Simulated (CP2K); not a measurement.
# GeSe (Germanium monoselenide) at Pade/SZV-MOLOPT-SR-GTH (core potential)

Aim: the vertical ionisation energy of GeSe (Germanium monoselenide) at Pade/SZV-MOLOPT-SR-GTH (core potential), from 2 runs. 

The calculation is run with CP2K 2026.2.

13 further runs of the same task are left out: 11 that didn't finish, 2 set aside as unsound or not needed.

## 1. The system as given

GeSe: 2 atoms, total charge 0, spin state singlet. SMILES: `[Ge-]#[Se+]`. The bond length is the measured one.

Bond lengths: Ge1–Se2 2.135 Å.

## 2. A single-point energy at Pade/SZV-MOLOPT-SR-GTH (core potential)

The input, calc.inp:

```
&GLOBAL
    PROJECT_NAME calc
    RUN_TYPE ENERGY
    PRINT_LEVEL MEDIUM
&END GLOBAL

&FORCE_EVAL
    METHOD QS
    &DFT
        BASIS_SET_FILE_NAME BASIS_MOLOPT
        POTENTIAL_FILE_NAME GTH_POTENTIALS
        &QS
            METHOD GPW
            EPS_DEFAULT 1.0E-10
        &END QS
        ! real-space grids
        &MGRID
            CUTOFF 400
            REL_CUTOFF 50
            NGRIDS 4
        &END MGRID
        ! isolated system
        &POISSON
            PERIODIC NONE
            POISSON_SOLVER MULTIPOLE
        &END POISSON
        ! SCF settings
        &SCF
            SCF_GUESS ATOMIC
            EPS_SCF 1.0E-06
            MAX_SCF 80
            ADDED_MOS 5
            &DIAGONALIZATION
                ALGORITHM STANDARD
            &END DIAGONALIZATION
            &MIXING
                METHOD BROYDEN_MIXING
                ALPHA 0.4
                NBUFFER 8
            &END MIXING
        &END SCF
        &XC
            &XC_FUNCTIONAL PADE
            &END XC_FUNCTIONAL
        &END XC
        ! extra output
        &PRINT
            &MOMENTS
                PERIODIC F
                REFERENCE COM
                MAX_MOMENT 1
            &END MOMENTS
            &MO ON
                ENERGIES T
                OCCUPATION_NUMBERS T
                NDIGITS 6
                &EACH
                    QS_SCF 0
                &END EACH
                ADD_LAST NUMERIC
            &END MO
            &HIRSHFELD OFF
            &END HIRSHFELD
        &END PRINT
    &END DFT
    &SUBSYS
        &CELL
            ABC 7 7 9.1
            PERIODIC NONE
        &END CELL
        &COORD
            Ge     0.000000     0.000000     0.000000
            Se     0.000000     0.000000     2.134629
        &END COORD
        &TOPOLOGY
            &CENTER_COORDINATES
            &END CENTER_COORDINATES
        &END TOPOLOGY
        &KIND Ge
            BASIS_SET SZV-MOLOPT-SR-GTH-q4
            POTENTIAL GTH-PADE-q4
        &END KIND
        &KIND Se
            BASIS_SET SZV-MOLOPT-SR-GTH-q6
            POTENTIAL GTH-PADE-q6
        &END KIND
    &END SUBSYS
&END FORCE_EVAL
```

Launch:

```
$ OMP_NUM_THREADS=1 cp2k.psmp calc.inp > calc.out
```

Output:

```text
CP2K| version string:                                       CP2K version 2026.2
 CP2K| Input file name                                                  calc.inp

 GLOBAL| Basis set file name                                        BASIS_MOLOPT
 GLOBAL| Potential file name                                      GTH_POTENTIALS
 GLOBAL| Coordinate file name                                      __STD_INPUT__
 GLOBAL| Method name                                                        CP2K
 GLOBAL| Project name                                                       calc
 GLOBAL| Run type                                                         ENERGY
 GLOBAL| FFT library                                                       FFTW3
 GLOBAL| Diagonalization library                                       ScaLAPACK
 GLOBAL| Global print level                                               MEDIUM
 GLOBAL| Total number of message passing processes                             1
 GLOBAL| Number of threads for this process                                    1
 GLOBAL| CPU model name                                                  UNKNOWN

 CELL| Volume [angstrom^3]:                                           445.900000
 CELL| Vector a [angstrom]:       7.000     0.000     0.000   |a| =     7.000000
 CELL| Vector b [angstrom]:       0.000     7.000     0.000   |b| =     7.000000
 CELL| Vector c [angstrom]:       0.000     0.000     9.100   |c| =     9.100000
 CELL| Angle (b,c), alpha [degree]:                                    90.000000
 CELL| Angle (a,c), beta  [degree]:                                    90.000000
 CELL| Angle (a,b), gamma [degree]:                                    90.000000
 CELL| Numerically orthorhombic:                                             YES
 CELL| Periodicity                                                          NONE

 GENERATE|  Preliminary Number of Bonds generated:                             0
 GENERATE|  Achieved consistency in connectivity generation.

 PW_GRID| Information for grid number                                          1
 PW_GRID| Cutoff [a.u.]                                                     38.4
 PW_GRID| spherical cutoff:                                                   NO
 PW_GRID|   Bounds   1              0      49                Points:          50
 PW_GRID|   Bounds   2              0      49                Points:          50
 PW_GRID|   Bounds   3              0      49                Points:          50
 PW_GRID| Volume element (a.u.^3)  0.2407E-01     Volume (a.u.^3)      3009.0824
 PW_GRID| Grid span                                                    HALFSPACE

 *** WARNING in qs_environment.F:2210 :: More added MOs requested than     ***
 *** available. The full set of unoccupied MOs will be used. Use           ***
 *** 'ADDED_MOS -1' to always use all available MOs and to get rid of this ***
 *** warning.                                                              ***

 DFT| Spin restricted Kohn-Sham (RKS) calculation                            RKS
 DFT| Multiplicity                                                             1
 DFT| Number of spin states                                                    1
 DFT| Charge                                                                   0
 DFT| Self-interaction correction (SIC)                                       NO
 DFT| Cutoffs: density                                              1.000000E-10
 DFT|          gradient                                             1.000000E-10
 DFT|          tau                                                  1.000000E-10
 DFT|          cutoff_smoothing_range                               0.000000E+00
 DFT| XC density smoothing                                                  NONE
 DFT| XC derivatives                                                          PW

 FUNCTIONAL| PADE:

 QS| Method:                                                                 GPW
 QS| Density plane wave grid type                        NON-SPHERICAL FULLSPACE
 QS| Number of grid levels:                                                    4
 QS| Density cutoff [a.u.]:                                                200.0
 QS| Multi grid cutoff [a.u.]: 1) grid level                               200.0
 QS|                           2) grid level                                66.7
 QS|                           3) grid level                                22.2
 QS|                           4) grid level                                 7.4
 QS| Grid level progression factor:                                          3.0
 QS| Relative density cutoff [a.u.]:                                        25.0
 QS| Interaction thresholds: eps_pgf_orb:                                1.0E-05
 QS|                         eps_filter_matrix:                          0.0E+00
 QS|                         eps_core_charge:                            1.0E-12
 QS|                         eps_rho_gspace:                             1.0E-10
 QS|                         eps_rho_rspace:                             1.0E-10
 QS|                         eps_gvg_rspace:                             1.0E-05
 QS|                         eps_ppl:                                    1.0E-02
 QS|                         eps_ppnl:                                   1.0E-07

 ATOMIC KIND INFORMATION

  1. Atomic kind: Ge                                    Number of atoms:       1

     Orbital Basis Set                                      SZV-MOLOPT-SR-GTH-q4

       Number of orbital shell sets:                                           1
       Number of orbital shells:                                               2
       Number of primitive Cartesian functions:                                4
       Number of Cartesian basis functions:                                    4
       Number of spherical basis functions:                                    4
       Norm type:                                                              2

       Atomic covalent radius [Angstrom]:                                  1.220

       Atomic van der Waals radius [Angstrom]:                             2.110

     GTH Potential information for                                   GTH-PADE-q4
       Gaussian exponent of the core charge distribution:               1.714678
       Electronic configuration (s p d ...):                               2   2

  2. Atomic kind: Se                                    Number of atoms:       1

     Orbital Basis Set                                      SZV-MOLOPT-SR-GTH-q6

       Number of orbital shell sets:                                           1
       Number of orbital shells:                                               2
       Number of primitive Cartesian functions:                                4
       Number of Cartesian basis functions:                                    4
       Number of spherical basis functions:                                    4
       Norm type:                                                              2

       Atomic covalent radius [Angstrom]:                                  1.160

       Atomic van der Waals radius [Angstrom]:                             1.900

     GTH Potential information for                                   GTH-PADE-q6
       Gaussian exponent of the core charge distribution:               1.922338
       Electronic configuration (s p d ...):                               2   4

 MOLECULE KIND INFORMATION

 All atoms are their own molecule, skipping detailed information

 TOTAL NUMBERS AND MAXIMUM NUMBERS

  Total number of            - Atomic kinds:                                   2
                             - Atoms:                                          2
                             - Shell sets:                                     2
                             - Shells:                                         4
                             - Primitive Cartesian functions:                  8
                             - Cartesian basis functions:                      8
                             - Spherical basis functions:                      8

  Maximum angular momentum of the orbital basis functions:                     1

 MODULE QUICKSTEP: ATOMIC COORDINATES IN ANGSTROM

   Atom Kind Element         X             Y             Z       Z(eff)     Mass
      1    1 Ge   32      3.500000      3.500000      3.482686   4.0000  72.6400
      2    2 Se   34      3.500000      3.500000      5.617314   6.0000  78.9600

 SCF PARAMETERS         Density guess:                                    ATOMIC
                        --------------------------------------------------------
                        max_scf:                                              80
                        max_scf_history:                                       0
                        max_diis:                                              4
                        --------------------------------------------------------
                        eps_scf:                                        1.00E-06
                        eps_scf_history:                                0.00E+00
                        eps_diis:                                       1.00E-01
                        eps_eigval:                                     1.00E-05
                        --------------------------------------------------------
                        level_shift [a.u.]:                             0.000000
                        added MOs                                         3    0
                        --------------------------------------------------------
                        Mixing method:                            BROYDEN_MIXING
                                                charge density mixing in g-space
                        --------------------------------------------------------
                        No outer SCF

 PW_GRID| Information for grid number                                          2
 PW_GRID| Cutoff [a.u.]                                                    200.0
 PW_GRID| spherical cutoff:                                                   NO
 PW_GRID|   Bounds   1            -45      44                Points:          90
 PW_GRID|   Bounds   2            -45      44                Points:          90
 PW_GRID|   Bounds   3            -60      59                Points:         120
 PW_GRID| Volume element (a.u.^3)  0.3096E-02     Volume (a.u.^3)      3009.0824
 PW_GRID| Grid span                                                    FULLSPACE
 [... coarser grids ...]

 POISSON| Solver                                             MULTIPOLE (Bloechl)
 POISSON| Periodicity                                                       NONE

 Extrapolation method: initial_guess

 Atomic guess: The first density matrix is obtained in terms of atomic orbitals
               and electronic configurations assigned to each atomic kind

 [... atomic calculations of the guess ...]

 Re-scaling the density matrix to get the right number of electrons
                  # Electrons              Trace(P)               Scaling factor
                           10                10.000                        1.000

 Number of electrons:                                                         10
 Number of occupied orbitals:                                                  5
 Number of molecular orbitals:                                                 8

 Number of orbital functions:                                                  8
 Number of independent orbital functions:                                      8

 SCF WAVEFUNCTION OPTIMIZATION

  Step     Update method      Time    Convergence         Total energy    Change
  ------------------------------------------------------------------------------
  Decoupling Energy:                                               0.0000049345
     1 NoMix/Diag. 0.40E+00    0.1     0.62347726       -13.1862938184 -1.32E+01
  Decoupling Energy:                                               0.0001017451
     2 Broy./Diag. 0.40E+00    0.2     0.29476492       -13.2683838494 -8.21E-02
  Decoupling Energy:                                               0.0001836208
     3 Broy./Diag. 0.40E+00    0.2     0.11116067       -13.4199110924 -1.52E-01
  Decoupling Energy:                                               0.0001448298
     4 Broy./Diag. 0.40E+00    0.2     0.10768100       -13.3788384556  4.11E-02
  Decoupling Energy:                                               0.0001976463
     5 Broy./Diag. 0.40E+00    0.2     0.06804059       -13.3135903890  6.52E-02
  Decoupling Energy:                                               0.0002149668
     6 Broy./Diag. 0.40E+00    0.2     0.00223494       -13.3349283842 -2.13E-02
  Decoupling Energy:                                               0.0002475170
     7 Broy./Diag. 0.40E+00    0.2     0.01530165       -13.3238198868  1.11E-02
  Decoupling Energy:                                               0.0002444384
     8 Broy./Diag. 0.40E+00    0.2     0.00297632       -13.3342681143 -1.04E-02
  Decoupling Energy:                                               0.0002448188
     9 Broy./Diag. 0.40E+00    0.2     0.00054406       -13.3340867339  1.81E-04
  Decoupling Energy:                                               0.0002446961
    10 Broy./Diag. 0.40E+00    0.2     0.00004404       -13.3344670581 -3.80E-04
  Decoupling Energy:                                               0.0002447279
    11 Broy./Diag. 0.40E+00    0.2     0.00006820       -13.3344612273  5.83E-06
  Decoupling Energy:                                               0.0002446943
    12 Broy./Diag. 0.40E+00    0.2     0.00002440       -13.3344576172  3.61E-06
  Decoupling Energy:                                               0.0002446895
    13 Broy./Diag. 0.40E+00    0.2     0.00000359       -13.3344459684  1.16E-05
  Decoupling Energy:                                               0.0002446745
    14 Broy./Diag. 0.40E+00    0.2     0.00000545       -13.3344486735 -2.71E-06
  Decoupling Energy:                                               0.0002446722
    15 Broy./Diag. 0.40E+00    0.2     0.00000050       -13.3344414523  7.22E-06

  *** SCF run converged in    15 steps ***

  Electronic density on regular grids:         -9.9999999998        0.0000000002
  Core density on regular grids:                9.9999999976       -0.0000000024
  Total charge density on r-space grids:       -0.0000000023
  Total charge density g-space grids:          -0.0000000023

  Overlap energy of the core charge distribution:               0.00000033364635
  Self energy of the core charge distribution:                -28.27093773768714
  Core Hamiltonian energy:                                      6.64761479067788
  Hartree energy:                                              11.44251142122477
  Exchange-correlation energy:                                 -3.15363026019888

  Total energy:                                               -13.33444145233702

 MO| EIGENVALUES AND OCCUPATION NUMBERS
 MO|
 MO|  Index      Eigenvalue [a.u.]        Eigenvalue [eV]             Occupation
 MO|      1              -0.619509             -16.857689               2.000000
 MO|      2              -0.389011             -10.585522               2.000000
 MO|      3              -0.204496              -5.564627               2.000000
 MO|      4              -0.204496              -5.564627               2.000000
 MO|      5              -0.191938              -5.222901               2.000000
 MO|      6              -0.054191              -1.474624               0.000000
 MO|      7              -0.054191              -1.474624               0.000000
 MO|      8               0.147383               4.010502               0.000000
 MO| Sum:                                                              10.000000
 MO| E(Fermi):           -0.191938 a.u.         -5.222901 eV
 MO| Band gap:            0.137747 a.u.          3.748276 eV

 !-----------------------------------------------------------------------------!
                     Mulliken Population Analysis

 #  Atom  Element  Kind  Atomic population                           Net charge
       1     Ge       1          3.644711                              0.355289
       2     Se       2          6.355289                             -0.355289
 # Total charge                             10.000000                  0.000000

 !-----------------------------------------------------------------------------!

 ELECTRIC/MAGNETIC MOMENTS
  Reference Point [Bohr]              6.61404147      6.61404147      8.68233709
  Charges
    Electronic=    -10.00000000    Core=    10.00000000    Total=     0.00000000
  Dipoles are based on the traditional operator.
  Dipole moment [Debye]
    X=  0.1210101E-10 Y=  0.1209951E-10 Z= -0.2759402E+01  Total=      2.7594022

 ENERGY| Total FORCE_EVAL ( QS ) energy [hartree]            -13.334441452337018

 MEMORY| Estimated peak process memory [MiB]                                 765

 -------------------------------------------------------------------------------
 ----                             MULTIGRID INFO                            ----
 -------------------------------------------------------------------------------
 count for grid        1:            326          cutoff [a.u.]          200.00
 count for grid        2:            510          cutoff [a.u.]           66.67
 count for grid        3:            217          cutoff [a.u.]           22.22
 count for grid        4:             83          cutoff [a.u.]            7.41
 total gridlevel count  :           1136

 -------------------------------------------------------------------------------
 -                                                                             -
 -                                T I M I N G                                  -
 -                                                                             -
 -------------------------------------------------------------------------------
 SUBROUTINE                       CALLS  ASD         SELF TIME        TOTAL TIME
                                MAXIMUM       AVERAGE  MAXIMUM  AVERAGE  MAXIMUM
 CP2K                                 1  1.0    0.048    0.048    3.677    3.677
 qs_energies                          1  2.0    0.000    0.000    3.407    3.407
 scf_env_do_scf                       1  3.0    0.000    0.000    3.195    3.195
 scf_env_do_scf_inner_loop           15  4.0    0.001    0.001    3.195    3.195
 fft_wrap_pw1pw2                    170  9.0    0.002    0.002    1.745    1.745
 fft_wrap_pw1pw2_200                 77  9.4    0.019    0.019    1.639    1.639
 qs_ks_update_qs_env                 15  5.0    0.000    0.000    1.327    1.327
 rebuild_ks_matrix                   15  6.0    0.000    0.000    1.326    1.326
 qs_ks_build_kohn_sham_matrix        15  7.0    0.001    0.001    1.326    1.326
 fft3d_s                            171 10.9    1.135    1.135    1.144    1.144
 gspace_mixing                       14  5.0    0.039    0.039    1.055    1.055
 qs_rho_update_rho_low               16  5.0    0.000    0.000    0.876    0.876
 calculate_rho_elec                  16  6.0    0.045    0.045    0.876    0.876
 density_rs2pw                       16  7.0    0.001    0.001    0.803    0.803
 broyden_mixing                      14  6.0    0.772    0.772    0.772    0.772
 -------------------------------------------------------------------------------

 -------------------------------------------------------------------------------
```

Wall time 3.9 s (1 thread of Arm Neoverse V2, shared host); peak memory 0.75 GiB.

(Part 1 of 2 ends here.)
